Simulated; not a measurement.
**Li + BrLi (Li2Br) radical: an exchange reaction of three atoms**

How does the energy of Li + BrLi (the system Li + BrLi), spin multiplicity 2 change over two coordinates at once? A grid of runs gives the map.

Method: UKS PBE0-D4/def2-SVPD; program: unnamed code.

### Step 1. The part Li radical alone, at the geometry typed

Input file input.yaml:

```yaml
crystal:
  periodic: [false, false, false]
  atoms:
    - { symbol: Li, position_ang: [0.0, 0.0, 0.0] }
magnetization:
  spin_polarized: true
  initial_magnetization: 1
basis:
  gaussian: { orbitals: def2-SVPD }
hamiltonian:
  xc: pbe0
```

Command:

```sh
> dft run input.yaml --threads 1 --pin off --max-ram 2560MiB --backend cpu --events-out ev --progress --plain --runs-dir out
```

What it wrote:

```text
Warning: RAYON_NUM_THREADS=1 ignored (pool sized by the plan → 1); use --threads N
Engine: dft, x86_64-unknown-linux-gnu
Functional definition: PBE0
  parameter a = 0.25
  parameter kappa = 0.804
  parameter beta = 0.06672455060314922
  exchange = (1 - a)*pbe_x(kappa = kappa, mu = beta*pi^2/3) + a*exact_x
  correlation = pbe_c(beta = beta)
50 factors; integrals over basis functions are off by at most 2.4e-5 eV
mean field evaluation 1: about -202.9758 eV, gradient 3.2e-1 eV
mean field evaluation 2: about -202.9757 eV, gradient 3.2e-1 eV
mean field evaluation 4: about -202.9811 eV, gradient 6.2e-2 eV
mean field evaluation 8: about -202.9813 eV, gradient 4.0e-6 eV
mean field -202.98131957 eV, -7.4594259085 hartree, gradient 4.0e-6 eV, S^2 0.750000; 0 other end points of the search recorded, 0 dependent functions left out
reference -202.98134994 eV, -7.4594270246 hartree; 2, 1 occupied and 10, 11 virtual orbitals, 50 factors
Total energy: -202.98134994 eV, -7.4594270246 hartree
```

Run time: 0.11 s. Hardware: 1 thread of Intel Xeon 6975P-C (Granite Rapids), shared host; peak memory 0.091 GiB.

### Step 2. Reference run: LiBr, relaxed

Input file input.yaml:

```yaml
crystal:
  periodic: [false, false, false]
  atoms:
    - { symbol: Br, position_ang: [0.0, 0.0, 0.0] }
    - { symbol: Li, position_ang: [2.48, 0.0, 0.0] }
basis:
  gaussian: { orbitals: def2-SVPD }
hamiltonian:
  xc: pbe0
  dispersion: d4
output:
  forces: true
relax:
  f_tol: 0.003
  max_steps: 120
```

Command:

```sh
> dft run input.yaml --threads 1 --pin off --max-ram 2560MiB --backend cpu --events-out ev --progress --plain --runs-dir out
```

What it wrote:

```text
Warning: RAYON_NUM_THREADS=1 ignored (pool sized by the plan → 1); use --threads N
The last accepted step is kept in <dir> (removed where the run ends without a failure and the disk answers)
Engine: dft, x86_64-unknown-linux-gnu
Functional definition: PBE0
  parameter a = 0.25
  parameter kappa = 0.804
  parameter beta = 0.06672455060314922
  exchange = (1 - a)*pbe_x(kappa = kappa, mu = beta*pi^2/3) + a*exact_x
  correlation = pbe_c(beta = beta)
600 factors; integrals over basis functions are off by at most 3.4e-4 eV
mean field evaluation 1: about -70234.7234 eV, gradient 1.5e1 eV
mean field evaluation 2: about -70234.6634 eV, gradient 2.0e1 eV
mean field evaluation 4: about -70235.7072 eV, gradient 1.9e-1 eV
mean field evaluation 8: about -70235.7106 eV, gradient 1.3e-2 eV
mean field -70235.71055587 eV, -2581.1147554536 hartree, gradient 8.2e-6 eV, S^2 0.000000; 0 other end points of the search recorded, 0 dependent functions left out
the calculation of the forces begins
reference -70235.71058481 eV, -2581.1147565171 hartree; 19, 19 occupied and 34, 34 virtual orbitals, 600 factors
relax step   1: F+E_penalty+E_count = -70235.72199937 eV  Δ(F+E_penalty+E_count) = +0.000e0 eV  max|allowed force component| = 1.290e0 eV/Å  Δτ_max = 0.0000 Å  (24 SCF iters, accepted)
these checks for a lower state are left out or cut short: starts, cluster_reference, orbital_swaps, neighbouring_geometries, increment
600 factors; integrals over basis functions are off by at most 4.2e-4 eV
mean field evaluation 16: about -70235.8939 eV, gradient 2.4e-1 eV
mean field -70235.90031656 eV, -2581.1217290306 hartree, gradient 1.6e-5 eV, S^2 0.000000; 0 other end points of the search recorded, 0 dependent functions left out
the calculation of the forces begins
reference -70235.90034333 eV, -2581.1217300144 hartree; 19, 19 occupied and 34, 34 virtual orbitals, 600 factors
relax step   2: F+E_penalty+E_count = -70235.91163176 eV  Δ(F+E_penalty+E_count) = -1.896e-1 eV  max|allowed force component| = 8.471e-1 eV/Å  Δτ_max = 0.1950 Å  (27 SCF iters, accepted)
these checks for a lower state are left out or cut short: starts, cluster_reference, orbital_swaps, neighbouring_geometries, increment
600 factors; integrals over basis functions are off by at most 3.9e-4 eV
mean field -70235.93812214 eV, -2581.1231183597 hartree, gradient 8.7e-5 eV, S^2 0.000000; 0 other end points of the search recorded, 0 dependent functions left out
the calculation of the forces begins
reference -70235.93814953 eV, -2581.1231193663 hartree; 19, 19 occupied and 34, 34 virtual orbitals, 600 factors
relax step   3: F+E_penalty+E_count = -70235.94944357 eV  Δ(F+E_penalty+E_count) = -3.781e-2 eV  max|allowed force component| = 3.980e-2 eV/Å  Δτ_max = 0.0449 Å  (24 SCF iters, accepted)
these checks for a lower state are left out or cut short: starts, cluster_reference, orbital_swaps, neighbouring_geometries, increment
600 factors; integrals over basis functions are off by at most 3.9e-4 eV
mean field evaluation 32: about -70235.9382 eV, gradient 7.0e-5 eV
mean field -70235.93822724 eV, -2581.1231222223 hartree, gradient 7.0e-5 eV, S^2 0.000000; 0 other end points of the search recorded, 0 dependent functions left out
the calculation of the forces begins
reference -70235.93825467 eV, -2581.1231232304 hartree; 19, 19 occupied and 34, 34 virtual orbitals, 600 factors
relax step   4: F+E_penalty+E_count = -70235.94954906 eV  Δ(F+E_penalty+E_count) = -1.055e-4 eV  max|allowed force component| = 5.945e-4 eV/Å  Δτ_max = 0.0027 Å  (19 SCF iters, accepted)
600 factors; integrals over basis functions are off by at most 3.9e-4 eV
mean field -70235.93822724 eV, -2581.1231222223 hartree, gradient 7.0e-5 eV, S^2 0.000000; 1 other end points of the search recorded, 0 dependent functions left out
the calculation of the forces begins
reference -70235.93825467 eV, -2581.1231232304 hartree; 19, 19 occupied and 34, 34 virtual orbitals, 600 factors
Total energy: -70235.94957649 eV, -2581.1235392995 hartree
Atom 0 at     0.147393     0.000000     0.000000 Å, force     0.000595    -0.000000    -0.000000 eV/Å
Atom 1 at     2.332607    -0.000000    -0.000000 Å, force    -0.000595    -0.000000     0.000000 eV/Å
Dipole moment:     1.505720    -0.000000    -0.000000 e Å
```

Run time: 3.2 s. Hardware: 1 thread of Intel Xeon 6975P-C (Granite Rapids), shared host; peak memory 0.13 GiB.

Relaxation path:

```tsv
step	energy from step 1 (eV)	largest force component (eV/Å)
1	0.0000	1.2896
2	-0.1896	0.8471
3	-0.2274	0.0398
4	-0.2275	0.0006
```

The bond:

```tsv
bond	before (Å)	after (Å)	change (Å)
Br1–Li2	2.480	2.185	-0.295
```

### Step 3. Plan of the scan

First coordinate, distance Li1–Br2: 17 values from 1.984 to 4.384 Å. Second coordinate, distance Br2–Li3: 17 values from 1.984 to 4.384 Å.

Nothing else is relaxed (the angle Li1–Br2–Li3 is fixed at 100 degrees). Energies count from Li far from the relaxed BrLi (each part in its own basis). Points are written as (first, second).

Below, 3 of the grid's runs; all are launched alike.

### Step 4. The run at (4.002 Å, 3.287 Å)

Input file input.yaml:

```yaml
crystal:
  periodic: [false, false, false]
  atoms:
    - { symbol: Li, position_ang: [-4.002, 0.0, 0.0] }
    - { symbol: Br, position_ang: [0.0, 0.0, 0.0] }
    - { symbol: Li, position_ang: [0.570782, 3.237063, 0.0] }
magnetization:
  spin_polarized: true
  initial_magnetization: 1
basis:
  gaussian: { orbitals: def2-SVPD }
hamiltonian:
  xc: pbe0
  dispersion: d4
output:
  forces: true
```

Command:

```sh
> dft run input.yaml --threads 1 --pin off --max-ram 2560MiB --backend cpu --events-out ev --progress --plain --runs-dir out
```

What it wrote:

```text
Warning: RAYON_NUM_THREADS=1 ignored (pool sized by the plan → 1); use --threads N
Engine: dft, x86_64-unknown-linux-gnu
Functional definition: PBE0
  parameter a = 0.25
  parameter kappa = 0.804
  parameter beta = 0.06672455060314922
  exchange = (1 - a)*pbe_x(kappa = kappa, mu = beta*pi^2/3) + a*exact_x
  correlation = pbe_c(beta = beta)
727 factors; integrals over basis functions are off by at most 1.8e-4 eV
mean field evaluation 1: about -70436.2924 eV, gradient 1.2e1 eV
mean field evaluation 2: about -70433.7472 eV, gradient 2.4e1 eV
mean field evaluation 4: about -70437.7658 eV, gradient 5.6e-1 eV
mean field evaluation 8: about -70437.7894 eV, gradient 3.3e-2 eV
mean field evaluation 16: about -70437.7896 eV, gradient 2.5e-4 eV
mean field evaluation 32: about -70437.6202 eV, gradient 1.5e0 eV
mean field -70437.78960636 eV, -2588.5410235852 hartree, gradient 5.2e-5 eV, S^2 0.750848; 4 other end points of the search recorded, 0 dependent functions left out
the calculation of the forces begins
reference -70437.78964817 eV, -2588.5410251217 hartree; 21, 20 occupied and 44, 45 virtual orbitals, 727 factors
Total energy: -70437.88745052 eV, -2588.5446192915 hartree
Atom 0 at    -4.002000     0.000000     0.000000 Å, force     0.479645     0.054701     0.000000 eV/Å
Atom 1 at     0.000000     0.000000     0.000000 Å, force    -0.218409     1.043298    -0.000000 eV/Å
Atom 2 at     0.570782     3.237063     0.000000 Å, force    -0.261236    -1.097999    -0.000000 eV/Å
Dipole moment:    -0.271157     1.287741    -0.000000 e Å
```

Run time: 3.9 s. Hardware: 1 thread of Intel Xeon 6975P-C (Granite Rapids), shared host; peak memory 0.18 GiB.

That is 101 kJ/mol from the zero.

### Step 5. Point (2.256 Å, 2.380 Å)

Input file input.yaml:

```yaml
crystal:
  periodic: [false, false, false]
  atoms:
    - { symbol: Li, position_ang: [-2.256, 0.0, 0.0] }
    - { symbol: Br, position_ang: [0.0, 0.0, 0.0] }
    - { symbol: Li, position_ang: [0.413283, 2.343842, 0.0] }
magnetization:
  spin_polarized: true
  initial_magnetization: 1
basis:
  gaussian: { orbitals: def2-SVPD }
hamiltonian:
  xc: pbe0
  dispersion: d4
output:
  forces: true
```

Command:

```sh
> dft run input.yaml --threads 1 --pin off --max-ram 2560MiB --backend cpu --events-out ev --progress --plain --runs-dir out
```

What it wrote:

```text
Warning: RAYON_NUM_THREADS=1 ignored (pool sized by the plan → 1); use --threads N
Engine: dft, x86_64-unknown-linux-gnu
Functional definition: PBE0
  parameter a = 0.25
  parameter kappa = 0.804
  parameter beta = 0.06672455060314922
  exchange = (1 - a)*pbe_x(kappa = kappa, mu = beta*pi^2/3) + a*exact_x
  correlation = pbe_c(beta = beta)
727 factors; integrals over basis functions are off by at most 3.3e-4 eV
mean field evaluation 1: about -70438.8345 eV, gradient 1.0e1 eV
mean field evaluation 2: about -70439.1433 eV, gradient 1.1e1 eV
mean field evaluation 4: about -70439.7167 eV, gradient 2.0e-1 eV
mean field evaluation 8: about -70439.7533 eV, gradient 4.4e-2 eV
mean field evaluation 16: about -70439.7534 eV, gradient 3.6e-4 eV
mean field evaluation 32: about -70439.7534 eV, gradient 9.8e-3 eV
mean field -70439.75342415 eV, -2588.6131925578 hartree, gradient 2.3e-5 eV, S^2 0.750175; 3 other end points of the search recorded, 0 dependent functions left out
the calculation of the forces begins
reference -70439.75345992 eV, -2588.6131938723 hartree; 21, 20 occupied and 44, 45 virtual orbitals, 727 factors
Total energy: -70439.77977059 eV, -2588.6141607716 hartree
Atom 0 at    -2.256000     0.000000     0.000000 Å, force    -0.268955     0.223354    -0.000000 eV/Å
Atom 1 at     0.000000     0.000000     0.000000 Å, force     0.509084    -0.080749    -0.000000 eV/Å
Atom 2 at     0.413283     2.343842     0.000000 Å, force    -0.240129    -0.142605     0.000000 eV/Å
Dipole moment:    -0.047400    -0.070879    -0.000000 e Å
```

Wall time 5.4 s (1 thread of Intel Xeon 6975P-C (Granite Rapids), shared host); peak memory 0.19 GiB.

Energy on the map's scale: −82 kJ/mol.

### Step 6. The run at (2.655 Å, 2.959 Å)

Input file input.yaml:

```yaml
crystal:
  periodic: [false, false, false]
  atoms:
    - { symbol: Li, position_ang: [-2.655, 0.0, 0.0] }
    - { symbol: Br, position_ang: [0.0, 0.0, 0.0] }
    - { symbol: Li, position_ang: [0.513825, 2.914046, 0.0] }
magnetization:
  spin_polarized: true
  initial_magnetization: 1
basis:
  gaussian: { orbitals: def2-SVPD }
hamiltonian:
  xc: pbe0
  dispersion: d4
output:
  forces: true
```

Command:

```sh
> dft run input.yaml --threads 1 --pin off --max-ram 2560MiB --backend cpu --events-out ev --progress --plain --runs-dir out
```

What it wrote:

```text
Warning: RAYON_NUM_THREADS=1 ignored (pool sized by the plan → 1); use --threads N
Engine: dft, x86_64-unknown-linux-gnu
Functional definition: PBE0
  parameter a = 0.25
  parameter kappa = 0.804
  parameter beta = 0.06672455060314922
  exchange = (1 - a)*pbe_x(kappa = kappa, mu = beta*pi^2/3) + a*exact_x
  correlation = pbe_c(beta = beta)
727 factors; integrals over basis functions are off by at most 2.8e-4 eV
mean field evaluation 1: about -70438.0734 eV, gradient 1.0e1 eV
mean field evaluation 2: about -70438.0267 eV, gradient 1.4e1 eV
mean field evaluation 4: about -70439.1412 eV, gradient 2.4e-1 eV
mean field evaluation 8: about -70439.1676 eV, gradient 3.5e-2 eV
mean field evaluation 16: about -70439.1677 eV, gradient 3.5e-5 eV
mean field evaluation 32: about -70438.8364 eV, gradient 5.5e-6 eV
mean field -70439.16765878 eV, -2588.5916660776 hartree, gradient 5.3e-5 eV, S^2 0.750280; 2 other end points of the search recorded, 0 dependent functions left out
the calculation of the forces begins
reference -70439.16769624 eV, -2588.5916674540 hartree; 21, 20 occupied and 44, 45 virtual orbitals, 727 factors
Total energy: -70439.21086962 eV, -2588.5932540467 hartree
Atom 0 at    -2.655000     0.000000     0.000000 Å, force     0.965301     0.162943    -0.000000 eV/Å
Atom 1 at     0.000000     0.000000     0.000000 Å, force    -0.697343     0.514779     0.000000 eV/Å
Atom 2 at     0.513825     2.914046     0.000000 Å, force    -0.267958    -0.677722    -0.000000 eV/Å
Dipole moment:    -0.461458     0.132877    -0.000000 e Å
```

It took 5.3 s on 1 thread of Intel Xeon 6975P-C (Granite Rapids), shared host; peak memory 0.2 GiB.

That is −27 kJ/mol from the zero.

### Step 7. The map

153 points were computed, 136 more follow by symmetry. Energies in kJ/mol, from Li far from the relaxed BrLi (each part in its own basis); the table lists every other line.

```csv
"distance Br2–Li3 (Å) ↓, distance Li1–Br2 (Å) →",1.984,2.145,2.380,2.655,2.959,3.287,3.635,4.002,4.384
4.384,9,−10,−2,32,75,115,152,182,205
4.002,3,−16,−8,24,64,101,135,162,182
3.635,−4,−24,−18,11,47,80,111,135,152
3.287,−14,−36,−32,−7,25,53,80,101,115
2.959,−24,−49,−48,−27,1,25,47,64,75
2.655,−38,−65,−68,−51,−27,−7,11,24,32
2.380,−47,−75,−82,−68,−48,−32,−18,−8,−2
2.145,−37,−67,−75,−65,−49,−36,−24,−16,−10
1.984,−6,−37,−47,−38,−24,−14,−4,3,9
```

The dipole moment (D) at each point:

```
distance Br2–Li3 (Å) ↓, distance Li1–Br2 (Å) →  1.984  2.145  2.380  2.655  2.959  3.287  3.635  4.002  4.384
                                         4.384    5.8    6.4    7.3    8.3    8.2    7.6    7.7    8.2    9.0
                                         4.002    5.7    6.2    7.0    7.2    6.6    6.3    6.7    7.4    8.2
                                         3.635    5.4    5.8    6.0    5.5    5.0    5.1    5.8    6.7    7.7
                                         3.287    4.7    4.7    4.4    3.8    3.7    4.1    5.1    6.3    7.6
                                         2.959    3.4    3.2    2.7    2.3    2.6    3.7    5.0    6.6    8.2
                                         2.655    2.1    1.8    1.2    1.2    2.3    3.8    5.5    7.2    8.3
                                         2.380    1.2    0.8    0.1    1.2    2.7    4.4    6.0    7.0    7.3
                                         2.145    1.0    0.7    0.8    1.8    3.2    4.7    5.8    6.2    6.4
                                         1.984    1.1    1.0    1.2    2.1    3.4    4.7    5.4    5.7    5.8
```

### Step 8. What came out

```
               quantity                                                                            value
           lowest point                                                   (2.256 Å, 2.380 Å), −82 kJ/mol
 highest computed point                                  (4.384 Å, 4.384 Å), 287 kJ/mol above the lowest
      dipole moment (D)  0.1 at (2.380 Å, 2.380 Å) to 9.0 at (4.384 Å, 4.384 Å); 0.4 at the lowest point
time for the whole task                                                  13 min on 1 thread, shared host
```

In words: The lowest computed point is at (2.256 Å, 2.380 Å), −82 kJ/mol from Li far from the relaxed BrLi (each part in its own basis). No other kind of well shows on this grid. The highest computed point, (4.384 Å, 4.384 Å), lies 287 kJ/mol above the lowest. Round the minimum the two coordinates are nearly uncoupled.
